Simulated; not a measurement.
# In3PtAu: one candidate structure, part 2 of 2

Aim: relax In3PtAu from this start, tetragonal perovskite type (P4mm, No. 99), and see where it ends.

DFT PBE, scalar-relativistic, plane waves, PAW.

### 4 The relaxation

File input.yaml:

```yaml
crystal:
  lattice:
    - [5.2545628302, 0.0, 0.0]
    - [0.0, 5.2545628302, 0.0]
    - [0.0, 0.0, 5.2202226458]
  atoms:
    - { symbol: In, position: [0.5, 0.5, 0.9656155827] }
    - { symbol: In, position: [0.0, 0.5, 0.4317485077] }
    - { symbol: In, position: [0.5, 0.0, 0.4317485077] }
    - { symbol: Pt, position: [0.5, 0.5, 0.4699132722] }
    - { symbol: Au, position: [0.0, 0.0, 0.1609741297] }
basis:
  ecutwfc: 420
kpoints:
  mp_grid: { grid: [8, 8, 8] }
hamiltonian:
  xc: pbe
scf:
  occupations: { method: gaussian, width: 0.1 }
output:
  forces: true
  stress: true
  eigenvalues: true
  write_density: true
  write_potential: true
  elf: true
  volumetric_format: npy
relax:
  adjacent_minimum: "off"
  f_tol: 0.01
  max_steps: 80
  cell: { stress_tol: 0.05 }
```

Started as:

```sh
> dft run input.yaml --threads 1 --pin off --max-ram 2560MiB --backend cpu --events-out ev --progress --plain --runs-dir out
```

The log of the run:

```text
Warning: RAYON_NUM_THREADS=1 ignored (pool sized by the plan → 1); use --threads N
Engine: dft, aarch64-unknown-linux-gnu
Pseudopotentials: kind: paw
Pseudopotential: In, paw, valence charge 13, recommended cutoff 420 eV (normal), In.paw
Pseudopotential: Pt, paw, valence charge 18, recommended cutoff 420 eV (normal), Pt.paw
Pseudopotential: Au, paw, valence charge 19, recommended cutoff 420 eV (normal), Au.paw
Functional definition: PBE
  parameter kappa = 0.804
  parameter beta = 0.06672455060314922
  exchange = pbe_x(kappa = kappa, mu = beta*pi^2/3)
  correlation = pbe_c(beta = beta)
Crystal: 5 atoms, lattice volume = 144.133 Å³
Basis set: ecut = 420 eV, 2817 PW (Γ), exchange–correlation on 72×72×72 points (8 copies of the dense FFT grid, shifted against one another)
Bands: 46, of which v1, the nominal top of the filled ones, is band 38 counted from 1 (37 counted from 0)
Symmetry: 8 space group operations
Space group: P4mm (ITA 99), of the structure as read, at distance tolerance 5.2e-5 Å
k-points: 75 of 512 (time reversal used)
Non-local potential: In, projectors of the file, l = 0: 2, l = 1: 2, l = 2: 2, l = 3: 2
Non-local potential: Pt, projectors of the file, l = 0: 3, l = 1: 2, l = 2: 2, l = 3: 1
Non-local potential: Au, projectors of the file, l = 0: 3, l = 1: 2, l = 2: 2, l = 3: 1
PAW form: soft (Blöchl's): semilocal exchange-correlation on the pseudo side does not see the compensation charge
PAW one-centre angular grid: In, 590 points (default); XC on 64 Gauss nodes
PAW one-centre angular grid: Pt, 590 points (default); XC on 64 Gauss nodes
PAW one-centre angular grid: Au, 590 points (default); XC on 64 Gauss nodes
Initial density: superposition of atomic densities (neutral atoms: chi_scale 0, normalization atom), corrected by the library's trained network
Initial wavefunctions: pseudopotential atomic-orbital guess
Functional: x = pbe(κ = 0.804, μ = 0.2195149727645171), c = pbe(β = 0.06672455060314922)
SCF iter   1: F=—  HF=-42466.636625 eV  |F-HF|=—  |Δ(HF+E_count)|=         —  Δρ=4.02e-3  dr2=2.41e-2  ethr=1.77e-3  ⟨swp⟩=6.9  Hψ=13207  notcnv=0  defer=6
preconditioner: auto → LDOS  [metal: Δε(μ)=0.013 eV  Ē_g=12.312 eV  σ=0.100 eV  W_gap=0.08  n_scr=32 (ndim 8)  ℏωp=24.0 eV  f_vac=0.092  D(μ)=1.73/eV (n_scr^D=6)  β→1.0]
SCF iter   2: F=—  HF=-42466.636270 eV  |F-HF|=—  |Δ(HF+E_count)|=   3.55e-4  Δρ=2.32e-3  dr2=1.07e-2  ethr=3.17e-5  ⟨swp⟩=2.0  Hψ=6545  notcnv=0  defer=12
SCF iter   3: F=—  HF=-42466.634411 eV  |F-HF|=—  |Δ(HF+E_count)|=   1.86e-3  Δρ=9.38e-4  dr2=2.04e-3  ethr=1.41e-5  ⟨swp⟩=2.0  Hψ=5743  notcnv=0  defer=12
SCF iter   4: F=—  HF=-42466.634088 eV  |F-HF|=—  |Δ(HF+E_count)|=   3.23e-4  Δρ=3.41e-4  dr2=2.25e-4  ethr=2.68e-6  ⟨swp⟩=2.1  Hψ=5475  notcnv=0  defer=12
SCF iter   5: F=—  HF=-42466.634065 eV  |F-HF|=—  |Δ(HF+E_count)|=   2.30e-5  Δρ=1.00e-4  dr2=2.87e-5  ethr=2.96e-7  ⟨swp⟩=2.0  Hψ=5469  notcnv=0  defer=12
SCF iter   6: F=—  HF=-42466.634032 eV  |F-HF|=—  |Δ(HF+E_count)|=   3.39e-5  Δρ=1.87e-5  dr2=5.84e-7  ethr=3.78e-8  ⟨swp⟩=2.0  Hψ=5458  notcnv=0  defer=12
SCF iter   7: F=-42466.634032 eV  HF=-42466.634032 eV  |F-HF|=3.32e-8  |Δ(HF+E_count)|=   6.08e-7  Δρ=7.69e-6  dr2=9.48e-8  ethr=1.32e-10  ⟨swp⟩=13.7  Hψ=25244  notcnv=0
SCF 1 converged in 7 iterations: F = -42466.634032 eV  dr2 = 9.48e-8
relax step   1: F+E_penalty+E_count = -42466.63403219 eV  Δ(F+E_penalty+E_count) = +0.000e0 eV  max|allowed force component| = 5.746e-2 eV/Å  Δτ_max = 0.0000 Å  P = +0.173 GPa  Ω = 144.133 Å³  (7 SCF iters, dr2 threshold 1.00e-7 eV, accepted)
Crystal: 5 atoms, lattice volume = 144.835 Å³
Basis set: ecut = 420 eV, 2865 PW (Γ), exchange–correlation on 72×72×72 points (8 copies of the dense FFT grid, shifted against one another)
Initial density: handed on by an earlier stage of this run
Initial wavefunctions: those handed on with the density
iter 1 solved again at ethr=6.99e-6 eV; its pass at ethr=3.10e-3 eV (dr2=5.31e-3 eV) is discarded
SCF iter   1: F=—  HF=-42466.635696 eV  |F-HF|=—  |Δ(HF+E_count)|=         —  Δρ=2.11e-3  dr2=6.07e-3  ethr=6.99e-6  ⟨swp⟩=2.3  Hψ=13731  notcnv=0
preconditioner: auto → LDOS  [metal: Δε(μ)=0.029 eV  Ē_g=12.265 eV  σ=0.100 eV  W_gap=0.16  n_scr=32 (ndim 8)  ℏωp=23.9 eV  f_vac=0.098  D(μ)=1.75/eV (n_scr^D=6)  β→1.0]
SCF iter   2: F=—  HF=-42466.636496 eV  |F-HF|=—  |Δ(HF+E_count)|=   7.99e-4  Δρ=1.74e-3  dr2=8.78e-3  ethr=6.99e-6  ⟨swp⟩=2.1  Hψ=6021  notcnv=0
SCF iter   3: F=—  HF=-42466.633892 eV  |F-HF|=—  |Δ(HF+E_count)|=   2.60e-3  Δρ=1.95e-4  dr2=3.82e-5  ethr=6.99e-6  ⟨swp⟩=2.0  Hψ=5931  notcnv=0
SCF iter   4: F=—  HF=-42466.633837 eV  |F-HF|=—  |Δ(HF+E_count)|=   5.51e-5  Δρ=7.07e-5  dr2=7.72e-6  ethr=5.02e-8  ⟨swp⟩=2.0  Hψ=6163  notcnv=0
SCF iter   5: F=—  HF=-42466.633835 eV  |F-HF|=—  |Δ(HF+E_count)|=   1.92e-6  Δρ=1.70e-5  dr2=5.12e-7  ethr=1.02e-8  ⟨swp⟩=2.0  Hψ=6146  notcnv=0
SCF iter   6: F=-42466.633835 eV  HF=-42466.633835 eV  |F-HF|=1.59e-9  |Δ(HF+E_count)|=   1.35e-7  Δρ=6.14e-6  dr2=5.64e-8  ethr=2.72e-10  ⟨swp⟩=10.7  Hψ=23840  notcnv=0
SCF 2 converged in 6 iterations: F = -42466.633835 eV  dr2 = 5.64e-8
relax step   2: F+E_penalty+E_count = -42466.63383491 eV  Δ(F+E_penalty+E_count) = +1.973e-4 eV  max|allowed force component| = 1.149e-1 eV/Å  Δτ_max = 0.0252 Å  P = -0.081 GPa  Ω = 144.835 Å³  energy of the carried Pulay correction = -2.139e-4 eV  (6 SCF iters, dr2 threshold 2.06e-7 eV, accepted)
Crystal: 5 atoms, lattice volume = 144.500 Å³
Basis set: ecut = 420 eV, 2849 PW (Γ), exchange–correlation on 72×72×72 points (8 copies of the dense FFT grid, shifted against one another)
iter 1 solved again at ethr=4.29e-6 eV; its pass at ethr=3.10e-3 eV (dr2=3.26e-3 eV) is discarded
SCF iter   1: F=—  HF=-42466.636148 eV  |F-HF|=—  |Δ(HF+E_count)|=         —  Δρ=1.56e-3  dr2=3.57e-3  ethr=4.29e-6  ⟨swp⟩=2.2  Hψ=13325  notcnv=0
preconditioner: auto → LDOS  [metal: Δε(μ)=0.027 eV  Ē_g=12.274 eV  σ=0.100 eV  W_gap=0.15  n_scr=32 (ndim 8)  ℏωp=23.9 eV  f_vac=0.098  D(μ)=1.76/eV (n_scr^D=6)  β→1.0]
SCF iter   2: F=—  HF=-42466.636643 eV  |F-HF|=—  |Δ(HF+E_count)|=   4.95e-4  Δρ=1.30e-3  dr2=5.35e-3  ethr=4.29e-6  ⟨swp⟩=2.0  Hψ=6158  notcnv=0
SCF iter   3: F=—  HF=-42466.635074 eV  |F-HF|=—  |Δ(HF+E_count)|=   1.57e-3  Δρ=1.38e-4  dr2=1.93e-5  ethr=4.29e-6  ⟨swp⟩=2.0  Hψ=6005  notcnv=0
SCF iter   4: F=—  HF=-42466.635006 eV  |F-HF|=—  |Δ(HF+E_count)|=   6.83e-5  Δρ=5.08e-5  dr2=5.35e-6  ethr=2.54e-8  ⟨swp⟩=2.0  Hψ=5713  notcnv=0
SCF iter   5: F=-42466.635004 eV  HF=-42466.635004 eV  |F-HF|=1.52e-9  |Δ(HF+E_count)|=   1.49e-6  Δρ=1.09e-5  dr2=1.77e-7  ethr=6.58e-10  ⟨swp⟩=8.6  Hψ=25953  notcnv=0
SCF 3 converged in 5 iterations: F = -42466.635004 eV  dr2 = 1.77e-7
relax step   3: F+E_penalty+E_count = -42466.63500413 eV  Δ(F+E_penalty+E_count) = -1.169e-3 eV  max|allowed force component| = 1.303e-2 eV/Å  Δτ_max = 0.0166 Å  P = -0.006 GPa  Ω = 144.500 Å³  energy of the carried Pulay correction = -1.120e-4 eV  (5 SCF iters, dr2 threshold 5.00e-7 eV, accepted)
Crystal: 5 atoms, lattice volume = 144.437 Å³
Basis set: ecut = 420 eV, 2833 PW (Γ), exchange–correlation on 72×72×72 points (8 copies of the dense FFT grid, shifted against one another)
iter 1 solved again at ethr=3.79e-7 eV; its pass at ethr=3.10e-3 eV (dr2=2.88e-4 eV) is discarded
SCF iter   1: F=—  HF=-42466.635230 eV  |F-HF|=—  |Δ(HF+E_count)|=         —  Δρ=4.49e-4  dr2=3.04e-4  ethr=3.79e-7  ⟨swp⟩=2.0  Hψ=12877  notcnv=0
preconditioner: auto → LDOS  [metal: Δε(μ)=0.029 eV  Ē_g=12.273 eV  σ=0.100 eV  W_gap=0.16  n_scr=32 (ndim 8)  ℏωp=23.9 eV  f_vac=0.097  D(μ)=1.73/eV (n_scr^D=6)  β→1.0]
SCF iter   2: F=—  HF=-42466.635276 eV  |F-HF|=—  |Δ(HF+E_count)|=   4.66e-5  Δρ=4.01e-4  dr2=4.45e-4  ethr=3.79e-7  ⟨swp⟩=2.5  Hψ=6195  notcnv=0
SCF iter   3: F=—  HF=-42466.635144 eV  |F-HF|=—  |Δ(HF+E_count)|=   1.32e-4  Δρ=4.49e-5  dr2=4.42e-6  ethr=3.79e-7  ⟨swp⟩=2.0  Hψ=6106  notcnv=0
SCF iter   4: F=—  HF=-42466.635092 eV  |F-HF|=—  |Δ(HF+E_count)|=   5.15e-5  Δρ=1.58e-5  dr2=4.07e-7  ethr=5.81e-9  ⟨swp⟩=2.1  Hψ=5250  notcnv=0
SCF iter   5: F=—  HF=-42466.635092 eV  |F-HF|=—  |Δ(HF+E_count)|=   1.07e-7  Δρ=3.15e-6  dr2=1.40e-8  ethr=5.36e-10  ⟨swp⟩=2.0  Hψ=6148  notcnv=0
SCF iter   6: F=-42466.635092 eV  HF=-42466.635092 eV  |F-HF|=1.67e-10  |Δ(HF+E_count)|=   5.03e-9  Δρ=1.10e-6  dr2=1.73e-9  ethr=1.40e-11  ⟨swp⟩=7.3  Hψ=18185  notcnv=0
SCF 4 converged in 6 iterations: F = -42466.635092 eV  dr2 = 1.73e-9
relax step   4: F+E_penalty+E_count = -42466.63509228 eV  Δ(F+E_penalty+E_count) = -8.815e-5 eV  max|allowed force component| = 2.903e-2 eV/Å  Δτ_max = 0.0059 Å  P = -0.007 GPa  Ω = 144.437 Å³  energy of the carried Pulay correction = -9.275e-5 eV  (6 SCF iters, dr2 threshold 1.06e-8 eV, accepted)
Crystal: 5 atoms, lattice volume = 144.284 Å³
iter 1 solved again at ethr=1.38e-6 eV; its pass at ethr=3.10e-3 eV (dr2=1.05e-3 eV) is discarded
SCF iter   1: F=—  HF=-42466.635627 eV  |F-HF|=—  |Δ(HF+E_count)|=         —  Δρ=8.47e-4  dr2=1.11e-3  ethr=1.38e-6  ⟨swp⟩=2.3  Hψ=13431  notcnv=0
preconditioner: auto → LDOS  [metal: Δε(μ)=0.017 eV  Ē_g=12.275 eV  σ=0.100 eV  W_gap=0.10  n_scr=32 (ndim 8)  ℏωp=23.9 eV  f_vac=0.096  D(μ)=1.71/eV (n_scr^D=6)  β→1.0]
SCF iter   2: F=—  HF=-42466.635785 eV  |F-HF|=—  |Δ(HF+E_count)|=   1.57e-4  Δρ=7.34e-4  dr2=1.63e-3  ethr=1.38e-6  ⟨swp⟩=2.6  Hψ=6203  notcnv=0
SCF iter   3: F=—  HF=-42466.635290 eV  |F-HF|=—  |Δ(HF+E_count)|=   4.95e-4  Δρ=8.02e-5  dr2=1.05e-5  ethr=1.38e-6  ⟨swp⟩=2.0  Hψ=6147  notcnv=0
SCF iter   4: F=—  HF=-42466.635249 eV  |F-HF|=—  |Δ(HF+E_count)|=   4.06e-5  Δρ=2.47e-5  dr2=1.38e-6  ethr=1.39e-8  ⟨swp⟩=2.0  Hψ=5643  notcnv=0
SCF iter   5: F=-42466.635249 eV  HF=-42466.635249 eV  |F-HF|=8.57e-9  |Δ(HF+E_count)|=   3.88e-7  Δρ=5.24e-6  dr2=4.96e-8  ethr=6.93e-11  ⟨swp⟩=6.9  Hψ=22664  notcnv=0
SCF 5 converged in 5 iterations: F = -42466.635249 eV  dr2 = 4.96e-8
relax step   5: F+E_penalty+E_count = -42466.63524900 eV  Δ(F+E_penalty+E_count) = -1.567e-4 eV  max|allowed force component| = 2.007e-3 eV/Å  Δτ_max = 0.0108 Å  P = +0.007 GPa  Ω = 144.284 Å³  energy of the carried Pulay correction = -4.616e-5 eV  (5 SCF iters, dr2 threshold 5.27e-8 eV, accepted)
Initial wavefunctions: pseudopotential atomic-orbital guess (no wavefunctions were taken with the density)
iter 1 solved again at ethr=7.20e-8 eV; its pass at ethr=3.10e-3 eV (dr2=5.47e-5 eV) is discarded
SCF iter   1: F=—  HF=-42466.635281 eV  |F-HF|=—  |Δ(HF+E_count)|=         —  Δρ=3.60e-5  dr2=8.86e-8  ethr=7.20e-8  ⟨swp⟩=3.0  Hψ=22208  notcnv=0
preconditioner: auto → LDOS  [metal: Δε(μ)=0.017 eV  Ē_g=12.274 eV  σ=0.100 eV  W_gap=0.09  n_scr=32 (ndim 8)  ℏωp=23.9 eV  f_vac=0.095  D(μ)=1.71/eV (n_scr^D=6)  β→1.0]
SCF iter   2: F=—  HF=-42466.635292 eV  |F-HF|=—  |Δ(HF+E_count)|=   1.12e-5  Δρ=4.86e-6  dr2=6.47e-8  ethr=1.17e-10  ⟨swp⟩=2.5  Hψ=6381  notcnv=0
SCF iter   3: F=—  HF=-42466.635292 eV  |F-HF|=—  |Δ(HF+E_count)|=   1.63e-7  Δρ=2.79e-6  dr2=9.15e-9  ethr=8.51e-11  ⟨swp⟩=2.0  Hψ=5930  notcnv=0
SCF iter   4: F=—  HF=-42466.635292 eV  |F-HF|=—  |Δ(HF+E_count)|=   1.37e-7  Δρ=6.84e-7  dr2=6.06e-10  ethr=1.20e-11  ⟨swp⟩=2.0  Hψ=5621  notcnv=0
SCF iter   5: F=—  HF=-42466.635292 eV  |F-HF|=—  |Δ(HF+E_count)|=   8.06e-9  Δρ=2.15e-7  dr2=8.83e-11  ethr=1.00e-12  ⟨swp⟩=2.0  Hψ=4559  notcnv=0
SCF iter   6: F=-42466.635292 eV  HF=-42466.635292 eV  |F-HF|=0.00e0  |Δ(HF+E_count)|=    0.00e0  Δρ=3.27e-8  dr2=1.23e-12  ethr=1.00e-12  ⟨swp⟩=6.3  Hψ=15906  notcnv=0
SCF 6 converged in 6 iterations: F = -42466.635292 eV  dr2 = 1.23e-12
relax step   6: F+E_penalty+E_count = -42466.63529174 eV  Δ(F+E_penalty+E_count) = -4.274e-5 eV  max|allowed force component| = 2.003e-3 eV/Å  Δτ_max = 0.0000 Å  P = +0.007 GPa  Ω = 144.284 Å³  stress off target by 3.09e-2 GPa  SCF on the basis re-selected at this cell (its energy is not comparable with the rows above)  (6 SCF iters)
basis re-selected at this cell: Δ(F+E_penalty+E_count) = -4.274e-5 eV, ΔP = -0.000 GPa vs the last step (what re-selecting the basis moved, of the pressure what is left beyond the Pulay correction that the steps carried, after the strain that the cell walked since its last selection, with what the two solves' SCF thresholds leave and, on support functions, any second-order correction that the steps lacked; it is no measure of the basis error at this ecutwfc). This SCF's stress stands 3.09e-2 GPa from its target on what of the cell is left free (relax.cell.stress_tol is 5.00e-2 GPa) and its largest allowed force component is 2.00e-3 eV/Å (relax.f_tol is 1.00e-2 eV/Å): within both
SCF converged after 6 iterations
Free energy (F): -42466.635292 eV
Harris-Foulkes:  -42466.635292 eV  (|F-HF|=0.00e0)
Internal energy: -42466.626760 eV  (E = F + TS)
E sigma→0 (E₀):  -42466.631026 eV
Entropy (-TS):   -0.008532 eV (-1.706 meV/atom)
Fermi energy:    9.482526 eV
--- Per-component energies (eV) ---
  E_band       = -890.871606
  E_kinetic    = 1968.873700
  E_local      = -9659.909608  (includes V_loc(G=0)·N_el)
  E_nonlocal   = 1371.577910
  E_hartree    = 3929.598329
  E_xc         = -1135.976865
  E_vxc        = -875.555478  (∫ρ·V_xc dr)
  E_paw        = -31621.412460  (= ΣΔE_a)
  E_vpaw       = -1555.056469  (= ΣTr[D̂ρ^β])
  E_aug_tail   = 0.001702  (compensation charges beyond the density's cutoff)
  E_ewald      = -7319.379467
  E_smearing   = -0.008532  (= −TS)
  E_closure    = 0.000000  (closes the sum)
  Σ components = -42466.635292   (vs F -42466.635292, Δ=0.00e0)
--- Forces (eV/Å), atoms counted from 1 ---
  atom   1  In     0.00000000    -0.00000000     0.00036978
  atom   2  In    -0.00000000     0.00000000    -0.00048578
  atom   3  In     0.00000000    -0.00000000    -0.00048578
  atom   4  Pt    -0.00000000     0.00000000     0.00200319
  atom   5  Au    -0.00000000     0.00000000    -0.00140159
  max |Σ_I F_I| component: 1.81e-7 eV/Å
--- Stress (GPa, compression-positive) ---
       -0.005548      -0.000000       0.000000
       -0.000000      -0.005548      -0.000000
        0.000000      -0.000000       0.030902
  P = ⅓ Tr σ = 0.0066 GPa (0.066 kbar)
--- Band table (eV; the first three rows and the last of 75) ---
  k-point 0: bands = ["-95.4014", "-89.2354", "-46.8639", "-46.8639", "-46.7920", "-43.5074", "-43.4594", "-43.4594", "-5.3326", "-5.2382", "-5.2200", "-5.2131", "-5.2131", "-5.1735", "-5.1193", "-5.0965", "-5.0842", "-5.0462", "-5.0462", "-5.0009", "-4.9223", "-4.9223", "-4.8461", "0.9644", "3.8533", "4.0698", "5.8380", "5.8380", "5.8998", "5.9159", "6.0570", "6.3086", "6.3086", "6.5055", "7.3818", "7.9789", "7.9789", "9.1493", "9.6233", "10.0340", "12.7145", "12.7145", "13.1903", "13.5657", "13.5657", "13.6417"]
  k-point 1: bands = ["-95.4014", "-89.2354", "-46.8639", "-46.8639", "-46.7920", "-43.5077", "-43.4594", "-43.4594", "-5.3130", "-5.2363", "-5.2186", "-5.2034", "-5.2034", "-5.1727", "-5.1192", "-5.0960", "-5.0855", "-5.0468", "-5.0468", "-5.0023", "-4.9300", "-4.9300", "-4.8461", "1.0344", "3.8660", "4.0494", "5.8276", "5.8276", "5.8751", "5.9187", "6.0443", "6.2368", "6.2368", "6.5020", "7.0457", "8.1216", "8.1216", "8.5935", "10.0502", "10.6667", "12.7045", "12.7045", "12.7955", "12.8934", "13.3676", "13.3676"]
  k-point 2: bands = ["-95.4014", "-89.2354", "-46.8639", "-46.8639", "-46.7920", "-43.5082", "-43.4594", "-43.4594", "-5.2663", "-5.2315", "-5.2152", "-5.1770", "-5.1770", "-5.1697", "-5.1188", "-5.0949", "-5.0887", "-5.0489", "-5.0489", "-5.0057", "-4.9509", "-4.9509", "-4.8461", "1.2290", "3.8976", "3.9729", "5.6985", "5.8026", "5.8026", "5.9256", "6.0127", "6.0912", "6.0912", "6.4744", "6.4935", "8.3249", "8.4658", "8.4658", "10.0952", "11.6666", "12.2947", "12.3575", "12.3700", "12.3700", "13.3025", "13.3025"]
  k-point 74: bands = ["-95.4014", "-89.2353", "-46.8639", "-46.8639", "-46.7920", "-43.5091", "-43.4609", "-43.4609", "-5.2347", "-5.2228", "-5.1762", "-5.1491", "-5.1491", "-5.0823", "-5.0823", "-5.0761", "-5.0347", "-5.0144", "-5.0048", "-5.0048", "-4.9434", "-4.9227", "-4.9227", "3.9576", "4.1814", "4.1814", "4.7045", "5.0154", "5.2843", "5.3406", "5.4797", "5.4797", "5.9130", "6.1993", "6.4951", "6.6460", "6.6460", "7.1608", "9.3007", "9.3007", "10.1050", "15.8929", "15.8929", "16.2423", "17.9609", "18.0412"]
--- Relaxed structure (5 steps of the walk, 5 accepted, 1 SCFs on fresh bases) ---
  F+E_penalty+E_count = -42466.63529174 eV   max|allowed force component| = 2.003e-3 eV/Å   (the final SCF, on the basis selected at the relaxed cell)
  cell:  # Å, volume = 144.2839 Å³
    - [5.25490103703268, -1.9301438319980435e-34, 9.682300889700259e-19]
    - [-9.650719159990217e-35, 5.25490103703268, -1.5199882676984593e-33]
    - [9.619024075108257e-19, -1.5100546768203356e-33, 5.225029531078754]
  atoms:
    - { symbol: In, position: [0.5, 0.5, 0.9648746550993094] }
    - { symbol: In, position: [5.517761201525304e-19, 0.5, 0.4346071655991069] }
    - { symbol: In, position: [0.5, 3.885167628631756e-34, 0.4346071655991069] }
    - { symbol: Pt, position: [0.5, 0.5, 0.4695041661259865] }
    - { symbol: Au, position: [-8.815735560871218e-19, -3.078812083066673e-34, 0.1564068475764903] }
```

It took 4.4 min on 1 thread of Arm Neoverse V2, shared host; peak memory 0.62 GiB.

Relaxation path:

```csv
step,energy from step 1 (eV/cell),largest force component (eV/Å),pressure (GPa),volume (Å³)
1,0.0000,0.0575,0.17,144.13
2,0.0002,0.1148,-0.08,144.83
3,-0.0010,0.0130,-0.01,144.50
4,-0.0011,0.0290,-0.01,144.44
5,-0.0012,0.0020,0.01,144.28
6,-0.0013,0.0020,0.01,144.28
```

Step 1 is the start. Step 6 repeats the geometry before it on a plane-wave basis chosen anew for that cell, so its energy need not be comparable with the rows above.

|  | before | after | change |
| --- | --- | --- | --- |
| a (Å) | 5.255 | 5.255 | 0.0 % |
| b (Å) | 5.255 | 5.255 | 0.0 % |
| c (Å) | 5.220 | 5.225 | +0.1 % |
| volume (Å³/atom) | 28.83 | 28.86 | +0.1 % |
| shortest distance (Å) | 2.588 | 2.588 | 0.0 % |
| space group (0.01 Å) | P4mm | P4mm | same |

Forces and stress were held to the start's 8 operations: a distortion of lower symmetry was not tested.

Density in a lattice plane of the grid's cell (edges 5.25 and 5.23 Å, at 0.500 of the third edge), which holds In and Pt.

Values in e/Å³, 12 rows by 12 columns:
```
 0.02  0.02  0.04  0.13  0.69  4.66  9.23  4.66  0.69  0.13  0.04  0.02
 0.02  0.03  0.04  0.10  0.32  1.25  2.26  1.25  0.32  0.10  0.04  0.03
 0.05  0.05  0.06  0.10  0.20  0.39  0.51  0.39  0.20  0.10  0.06  0.05
 0.19  0.16  0.13  0.15  0.27  0.56  0.75  0.56  0.27  0.15  0.13  0.16
 1.50  0.84  0.31  0.27  0.65  2.91  4.89  2.91  0.65  0.27  0.31  0.84
 7.82  3.88  0.74  0.42  1.30  7.11 10.93  7.11  1.30  0.42  0.74  3.88
11.71  5.67  0.96  0.42  1.16  6.33  9.89  6.33  1.16  0.42  0.96  5.67
 4.26  2.18  0.50  0.28  0.51  1.78  3.05  1.78  0.51  0.28  0.50  2.18
 0.57  0.37  0.19  0.16  0.24  0.44  0.56  0.44  0.24  0.16  0.19  0.37
 0.10  0.09  0.08  0.11  0.20  0.40  0.55  0.40  0.20  0.11  0.08  0.09
 0.04  0.04  0.05  0.11  0.36  1.60  2.98  1.60  0.36  0.11  0.05  0.04
 0.02  0.02  0.04  0.13  0.75  5.25 10.47  5.25  0.75  0.13  0.04  0.02
```
Columns run along the first of these edges and rows up along the second, over one cell in 12 and 12 even steps from the bottom left corner. Atoms in the plane (fractional): In at (0.50, 0.96), In at (0.00, 0.43), Pt at (0.50, 0.47).

ELF in the same plane.

Ten even steps from '0' (0.00) to '9' (0.68):
```
000012334300000343321000
000112334310001343321100
000122333432123433322100
111123443333333334432111
322334455544444555443322
333344555555555555544333
333345554444544445554333
443345544567776544554334
223334544789998744543332
001334545799999754543310
000234545799999754543200
000234545799999754543200
012334544578887544543321
334334554445554445543343
333334455544444555443333
222233445544444554433222
222222344333333344322222
111112333333233333321111
000112333321012333321100
000012334300000343321000
```
Columns run along the first of these edges and rows up along the second, over one cell in 24 and 20 even steps from the bottom left corner. Atoms in the plane (fractional): In at (0.50, 0.96), In at (0.00, 0.43), Pt at (0.50, 0.47).

Both are smooth fields of the valence electrons: close to the nuclei they are not physical.

### 5 Results

This closing draws on all 2 parts. Changes of volume or cell count from the first structure of part 1.

Formation energies count from the elements, computed with the same settings in runs not shown here.

| quantity | value |
| --- | --- |
| cell | a = 5.255 Å, b = 5.255 Å, c = 5.225 Å, α = 90.00°, β = 90.00°, γ = 90.00° |
| space group | P4mm (No. 99) |
| volume | 28.86 Å³/atom |
| gap on the mesh | none (metal) |
| formation energy from the elements | -0.150 eV/atom |

The space group stayed P4mm, and from the first guess the volume went from 18.27 to 28.86 Å³/atom. With -0.15 eV/atom it lies under the elements, which doesn't yet make it stable against other compounds of them. Spin-orbit coupling is left out for Au, Pt.
